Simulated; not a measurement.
# Hf: a trial structure relaxed, part 2 of 2

Where does Hf go from the start given, alpha-boron type (R-3m, No. 166)?

DFT PBE, scalar-relativistic, plane waves, PAW. The steps go on from the part before.

**4. Relaxing cell and atoms**

The input, input.yaml:

```yaml
crystal:
  lattice:
    - [3.6665547553, 2.116886375, 7.3807174717]
    - [-3.6665547553, 2.116886375, 7.3807174717]
    - [0.0, -4.23377275, 7.3807174717]
  atoms:
    - { symbol: Hf, position: [0.0953987766, 0.5033348661, 0.0953987766] }
    - { symbol: Hf, position: [0.0953987766, 0.0953987766, 0.5033348661] }
    - { symbol: Hf, position: [0.5033348661, 0.0953987766, 0.0953987766] }
    - { symbol: Hf, position: [0.9046012234, 0.4966651339, 0.9046012234] }
    - { symbol: Hf, position: [0.4966651339, 0.9046012234, 0.9046012234] }
    - { symbol: Hf, position: [0.9046012234, 0.9046012234, 0.4966651339] }
    - { symbol: Hf, position: [0.2344171731, 0.6294184298, 0.2344171731] }
    - { symbol: Hf, position: [0.2344171731, 0.2344171731, 0.6294184298] }
    - { symbol: Hf, position: [0.6294184298, 0.2344171731, 0.2344171731] }
    - { symbol: Hf, position: [0.7655828269, 0.3705815702, 0.7655828269] }
    - { symbol: Hf, position: [0.3705815702, 0.7655828269, 0.7655828269] }
    - { symbol: Hf, position: [0.7655828269, 0.7655828269, 0.3705815702] }
basis:
  ecutwfc: 420
kpoints:
  mp_grid: { grid: [6, 6, 6] }
hamiltonian:
  xc: pbe
scf:
  occupations: { method: gaussian, width: 0.1 }
output:
  forces: true
  stress: true
  eigenvalues: true
relax:
  adjacent_minimum: "off"
  f_tol: 0.01
  max_steps: 80
  cell: { stress_tol: 0.05 }
```

Standard output:

```text
Warning: RAYON_NUM_THREADS=4 ignored (pool sized by the plan → 4); use --threads N
Engine: dft, x86_64-unknown-linux-gnu
Pseudopotentials: kind: paw
Pseudopotential: Hf, paw, valence charge 26, recommended cutoff 420 eV (normal), Hf.paw
Functional definition: PBE
  parameter kappa = 0.804
  parameter beta = 0.06672455060314922
  exchange = pbe_x(kappa = kappa, mu = beta*pi^2/3)
  correlation = pbe_c(beta = beta)
Crystal: 12 atoms, lattice volume = 343.721 Å³
Basis set: ecut = 420 eV, 6745 PW (Γ), exchange–correlation on 120×120×120 points (8 copies of the dense FFT grid, shifted against one another)
Bands: 188, of which v1, the nominal top of the filled ones, is band 156 counted from 1 (155 counted from 0)
Symmetry: 12 space group operations
Space group: R-3m (ITA 166), of the structure as read, at distance tolerance 7.0e-5 Å
k-points: 32 of 216
Non-local potential: Hf, projectors of the file, l = 0: 3, l = 1: 2, l = 2: 2, l = 3: 3
PAW form: soft (Blöchl's): semilocal exchange-correlation on the pseudo side does not see the compensation charge
PAW one-centre angular grid: Hf, 590 points (default); XC on 64 Gauss nodes
Initial density: superposition of atomic densities (neutral atoms: chi_scale 0, normalization atom), corrected by the library's trained network
Initial wavefunctions: pseudopotential atomic-orbital guess
Functional: x = pbe(κ = 0.804, μ = 0.2195149727645171), c = pbe(β = 0.06672455060314922)
SCF iter   1: F=—  HF=-188641.942664 eV  |F-HF|=—  |Δ(HF+E_count)|=         —  Δρ=6.62e-3  dr2=5.72e-1  ethr=1.77e-3  ⟨swp⟩=4.3  Hψ=17373  notcnv=0  defer=39
preconditioner: auto → LDOS  [metal: Δε(μ)=0.016 eV  Ē_g=16.792 eV  σ=0.100 eV  W_gap=0.09  n_scr=120 (ndim 8)  ℏωp=34.0 eV  f_vac=0.080  D(μ)=16.39/eV (n_scr^D=138)  β→1.0]
SCF iter   2: F=—  HF=-188641.884338 eV  |F-HF|=—  |Δ(HF+E_count)|=   5.83e-2  Δρ=2.64e-3  dr2=6.45e-2  ethr=1.83e-4  ⟨swp⟩=2.0  Hψ=8025  notcnv=0  defer=694
SCF iter   3: F=—  HF=-188641.883862 eV  |F-HF|=—  |Δ(HF+E_count)|=   4.76e-4  Δρ=1.17e-3  dr2=1.34e-2  ethr=2.07e-5  ⟨swp⟩=2.3  Hψ=9961  notcnv=0  defer=694
SCF iter   4: F=—  HF=-188641.882269 eV  |F-HF|=—  |Δ(HF+E_count)|=   1.59e-3  Δρ=3.70e-4  dr2=7.01e-4  ethr=4.30e-6  ⟨swp⟩=2.0  Hψ=9939  notcnv=0  defer=694
SCF iter   5: F=—  HF=-188641.882237 eV  |F-HF|=—  |Δ(HF+E_count)|=   3.24e-5  Δρ=1.03e-4  dr2=4.01e-5  ethr=2.25e-7  ⟨swp⟩=2.0  Hψ=9589  notcnv=0  defer=694
SCF iter   6: F=—  HF=-188641.881888 eV  |F-HF|=—  |Δ(HF+E_count)|=   3.49e-4  Δρ=4.01e-5  dr2=6.28e-6  ethr=1.29e-8  ⟨swp⟩=2.1  Hψ=10349  notcnv=0  defer=612
SCF iter   7: F=—  HF=-188641.881887 eV  |F-HF|=—  |Δ(HF+E_count)|=   6.82e-7  Δρ=1.23e-5  dr2=4.48e-7  ethr=2.01e-9  ⟨swp⟩=2.0  Hψ=10219  notcnv=0  defer=598
SCF iter   8: F=-188641.881887 eV  HF=-188641.881887 eV  |F-HF|=4.39e-8  |Δ(HF+E_count)|=   2.00e-7  Δρ=5.42e-6  dr2=7.55e-8  ethr=3.21e-11  ⟨swp⟩=11.6  Hψ=34519  notcnv=0
SCF 1 converged in 8 iterations: F = -188641.881887 eV  dr2 = 7.55e-8
relax step   1: F+E_penalty+E_count = -188641.88188703 eV  Δ(F+E_penalty+E_count) = +0.000e0 eV  max|allowed force component| = 9.589e-2 eV/Å  Δτ_max = 0.0000 Å  P = +0.099 GPa  Ω = 343.721 Å³  (8 SCF iters, dr2 threshold 1.00e-7 eV, accepted)
[... 13 lines left out ...]
relax step   2: F+E_penalty+E_count = -188641.88848171 eV  Δ(F+E_penalty+E_count) = -6.595e-3 eV  max|allowed force component| = 3.754e-2 eV/Å  Δτ_max = 0.0225 Å  P = -0.023 GPa  Ω = 345.551 Å³  energy of the carried Pulay correction = -3.209e-4 eV  (6 SCF iters, dr2 threshold 5.75e-7 eV, accepted)
[... 12 lines left out ...]
relax step   3: F+E_penalty+E_count = -188641.88936773 eV  Δ(F+E_penalty+E_count) = -8.860e-4 eV  max|allowed force component| = 1.969e-2 eV/Å  Δτ_max = 0.0041 Å  P = -0.023 GPa  Ω = 345.254 Å³  energy of the carried Pulay correction = -2.689e-4 eV  (7 SCF iters, dr2 threshold 9.18e-8 eV, accepted)
[... 11 lines left out ...]
relax step   4: F+E_penalty+E_count = -188641.88957353 eV  Δ(F+E_penalty+E_count) = -2.058e-4 eV  max|allowed force component| = 5.941e-3 eV/Å  Δτ_max = 0.0025 Å  P = +0.001 GPa  Ω = 345.050 Å³  energy of the carried Pulay correction = -2.332e-4 eV  (6 SCF iters, dr2 threshold 2.42e-8 eV, accepted)
[... 10 lines left out ...]
relax step   5: F+E_penalty+E_count = -188641.88980000 eV  Δ(F+E_penalty+E_count) = -2.265e-4 eV  max|allowed force component| = 5.952e-3 eV/Å  Δτ_max = 0.0000 Å  P = +0.001 GPa  Ω = 345.050 Å³  stress off target by 4.03e-3 GPa  SCF on the basis re-selected at this cell (its energy is not comparable with the rows above)  (6 SCF iters)
basis re-selected at this cell: Δ(F+E_penalty+E_count) = -2.265e-4 eV, ΔP = -0.000 GPa vs the last step (what re-selecting the basis moved, of the pressure what is left beyond the Pulay correction that the steps carried, after the strain that the cell walked since its last selection, with what the two solves' SCF thresholds leave and, on support functions, any second-order correction that the steps lacked; it is no measure of the basis error at this ecutwfc). This SCF's stress stands 4.03e-3 GPa from its target on what of the cell is left free (relax.cell.stress_tol is 5.00e-2 GPa) and its largest allowed force component is 5.95e-3 eV/Å (relax.f_tol is 1.00e-2 eV/Å): within both
SCF converged after 6 iterations
Free energy (F): -188641.889800 eV
Harris-Foulkes:  -188641.889800 eV  (|F-HF|=0.00e0)
Internal energy: -188641.804780 eV  (E = F + TS)
E sigma→0 (E₀):  -188641.847290 eV
Entropy (-TS):   -0.085020 eV (-7.085 meV/atom)
Fermi energy:    14.431551 eV
--- Per-component energies (eV) ---
  E_band       = -1231.379590
  E_kinetic    = 5103.094907
  E_local      = -78603.944771  (includes V_loc(G=0)·N_el)
  E_nonlocal   = -14929.777686
  E_hartree    = 36670.370845
  E_xc         = -3597.695399
  E_vxc        = -3188.567905  (∫ρ·V_xc dr)
  E_paw        = -83138.943767  (= ΣΔE_a)
  E_vpaw       = 17047.074075  (= ΣTr[D̂ρ^β])
  E_aug_tail   = -0.000016  (compensation charges beyond the density's cutoff)
  E_ewald      = -50144.908893
  E_smearing   = -0.085020  (= −TS)
  E_closure    = 0.000000  (closes the sum)
  Σ components = -188641.889800   (vs F -188641.889800, Δ=0.00e0)
--- Forces (eV/Å), atoms counted from 1 ---
  atom   1  Hf     0.00515493    -0.00297620    -0.00088976
  atom   2  Hf    -0.00000000     0.00595240    -0.00088976
  atom   3  Hf    -0.00515493    -0.00297620    -0.00088976
  atom   4  Hf    -0.00515493     0.00297620     0.00088976
  atom   5  Hf     0.00515493     0.00297620     0.00088976
  atom   6  Hf     0.00000000    -0.00595240     0.00088976
  atom   7  Hf     0.00085230    -0.00049208    -0.00382075
  atom   8  Hf     0.00000000     0.00098415    -0.00382075
  atom   9  Hf    -0.00085230    -0.00049208    -0.00382075
  atom  10  Hf    -0.00085230     0.00049208     0.00382075
  atom  11  Hf     0.00085230     0.00049208     0.00382075
  atom  12  Hf    -0.00000000    -0.00098415     0.00382075
  max |Σ_I F_I| component: 1.56e-17 eV/Å
--- Stress (GPa, compression-positive) ---
        0.003320      -0.000000       0.000000
       -0.000000       0.003320       0.000000
        0.000000       0.000000      -0.004030
  P = ⅓ Tr σ = 0.0009 GPa (0.009 kbar)
--- Band table (eV; the first three rows and the last of 32) ---
  k-point 0: bands = ["-47.4897", "-47.4632", "-47.4479", "-47.4479", "-47.4297", "-47.4297", "-47.2995", "-47.2556", "-47.2457", "-47.2457", "-47.2241", "-47.2241", "-16.5150", "-16.4910", "-16.4910", "-16.4898", "-16.4856", "-16.4024", "-16.4024", "-16.3423", "-16.3423", "-16.2953", "-16.2748", "-16.2748", "-16.2734", "-16.1671", "-16.1480", "-16.1480", "-16.0949", "-16.0569", "-16.0305", "-15.9564", "-15.9564", "-15.8394", "-15.8394", "-15.8199", "-15.8053", "-15.8053", "-15.7963", "-15.7963", "-15.7462", "-15.7462", "-15.7219", "-15.6663", "-15.6663", "-15.5738", "-15.5738", "-15.5207", "2.5192", "2.5247", "2.5247", "2.5252", "2.5252", "2.5259", "2.5374", "2.5378", "2.5378", "2.5398", "2.5409", "2.5409", "2.5491", "2.5530", "2.5530", "2.5537", "2.5537", "2.5551", "2.5574", "2.5582", "2.5604", "2.5604", "2.5627", "2.5627", "2.5704", "2.5704", "2.5720", "2.5720", "2.5722", "2.5740", "2.5754", "2.5784", "2.5816", "2.5816", "2.5869", "2.5869", "2.5930", "2.5949", "2.6003", "2.6003", "2.6023", "2.6023", "2.7245", "2.7309", "2.7309", "2.7311", "2.7340", "2.7351", "2.7351", "2.7382", "2.7411", "2.7411", "2.7438", "2.7450", "2.7450", "2.7487", "2.7527", "2.7527", "2.7534", "2.7534", "2.7569", "2.7574", "2.7584", "2.7665", "2.7665", "2.7672", "2.7672", "2.7767", "2.7767", "2.7773", "2.7773", "2.7816", "2.7816", "2.7862", "2.7862", "2.7872", "2.7872", "2.7916", "2.7988", "2.7988", "2.8012", "2.8103", "2.8103", "2.8287", "8.2964", "11.2452", "11.7678", "11.8727", "11.9326", "11.9326", "12.0008", "12.3500", "12.3500", "12.4032", "12.4032", "12.7681", "12.7681", "12.8832", "13.1091", "13.3018", "13.3018", "13.3604", "13.9782", "14.1249", "14.1249", "14.3011", "14.3011", "14.3034", "14.4160", "14.5281", "14.5281", "14.7563", "14.9916", "14.9916", "15.1164", "15.1234", "15.5895", "16.1374", "16.1374", "16.2467", "16.2467", "16.2602", "16.6971", "16.8251", "16.8251", "17.2081", "17.4517", "17.4517", "17.6285", "17.6285", "17.6708", "17.6708", "17.7480", "17.7795", "17.8888", "17.8888", "18.0992", "18.0992", "18.7150", "18.8028"]
[... 3 lines left out ...]
--- Relaxed structure (4 steps of the walk, 4 accepted, 1 SCFs on fresh bases) ---
  F+E_penalty+E_count = -188641.88980000 eV   max|allowed force component| = 5.952e-3 eV/Å   (the final SCF, on the basis selected at the relaxed cell)
  cell:  # Å, volume = 345.0498 Å³
    - [3.672477430286934, 2.120305832968987, 7.38538110104142]
    - [-3.672477430286934, 2.120305832968987, 7.38538110104142]
    - [-3.818496749395741e-33, -4.240611665937974, 7.38538110104142]
  atoms:
    - { symbol: Hf, position: [0.09734552181547093, 0.5004296373441165, 0.09734552181547099] }
    - { symbol: Hf, position: [0.09734552181547099, 0.09734552181547099, 0.5004296373441165] }
    - { symbol: Hf, position: [0.5004296373441165, 0.09734552181547093, 0.09734552181547099] }
    - { symbol: Hf, position: [0.9026544781845293, 0.49957036265588367, 0.9026544781845292] }
    - { symbol: Hf, position: [0.49957036265588367, 0.9026544781845293, 0.9026544781845292] }
    - { symbol: Hf, position: [0.9026544781845292, 0.9026544781845292, 0.4995703626558837] }
    - { symbol: Hf, position: [0.23456812563335094, 0.6304714313904951, 0.23456812563335094] }
    - { symbol: Hf, position: [0.23456812563335097, 0.23456812563335097, 0.6304714313904951] }
    - { symbol: Hf, position: [0.6304714313904951, 0.23456812563335094, 0.23456812563335094] }
    - { symbol: Hf, position: [0.7654318743666491, 0.3695285686095048, 0.7654318743666491] }
    - { symbol: Hf, position: [0.3695285686095048, 0.7654318743666491, 0.7654318743666491] }
    - { symbol: Hf, position: [0.7654318743666491, 0.7654318743666491, 0.3695285686095048] }
```

It took 2.9 min on 4 threads of an x86-64 CPU, shared host; peak memory 2.4 GiB.

The steps of the relaxation:

| step | E - E(step 1) (eV/cell) | largest force component (eV/Å) | pressure (GPa) | volume (Å³) |
| --- | --- | --- | --- | --- |
| 1 | 0.0000 | 0.0959 | 0.10 | 343.72 |
| 2 | -0.0066 | 0.0375 | -0.02 | 345.55 |
| 3 | -0.0075 | 0.0197 | -0.02 | 345.25 |
| 4 | -0.0077 | 0.0059 | 0.00 | 345.05 |
| 5 | -0.0079 | 0.0060 | 0.00 | 345.05 |

Step 1 is the start. Step 5 repeats the geometry before it on a plane-wave basis chosen anew for that cell, so its energy need not be comparable with the rows above.

Lengths and angles in the start's conventional setting:

|  | before | after | change |
| --- | --- | --- | --- |
| a (Å) | 7.333 | 7.345 | +0.2 % |
| b (Å) | 7.333 | 7.345 | +0.2 % |
| c (Å) | 22.142 | 22.156 | +0.1 % |
| volume (Å³/atom) | 28.64 | 28.75 | +0.4 % |
| shortest distance (Å) | 2.897 | 2.908 | +0.4 % |
| space group (0.01 Å) | R-3m | R-3m | same |

Forces and stress were held to the start's 12 operations: a distortion of lower symmetry was not tested.

**5. Results**

This closing draws on all 2 parts. Changes of volume or cell count from the first structure of part 1.

| quantity | value |
| --- | --- |
| cell (conventional) | a = 7.345 Å, b = 7.345 Å, c = 22.156 Å, α = 90.00°, β = 90.00°, γ = 120.00° |
| space group | R-3m (No. 166) |
| volume | 28.75 Å³/atom |
| gap on the mesh | none (metal) |

What this shows: The space group stayed R-3m, and from the first guess the volume went from 23.70 to 28.75 Å³/atom. Spin-orbit coupling is left out for Hf.
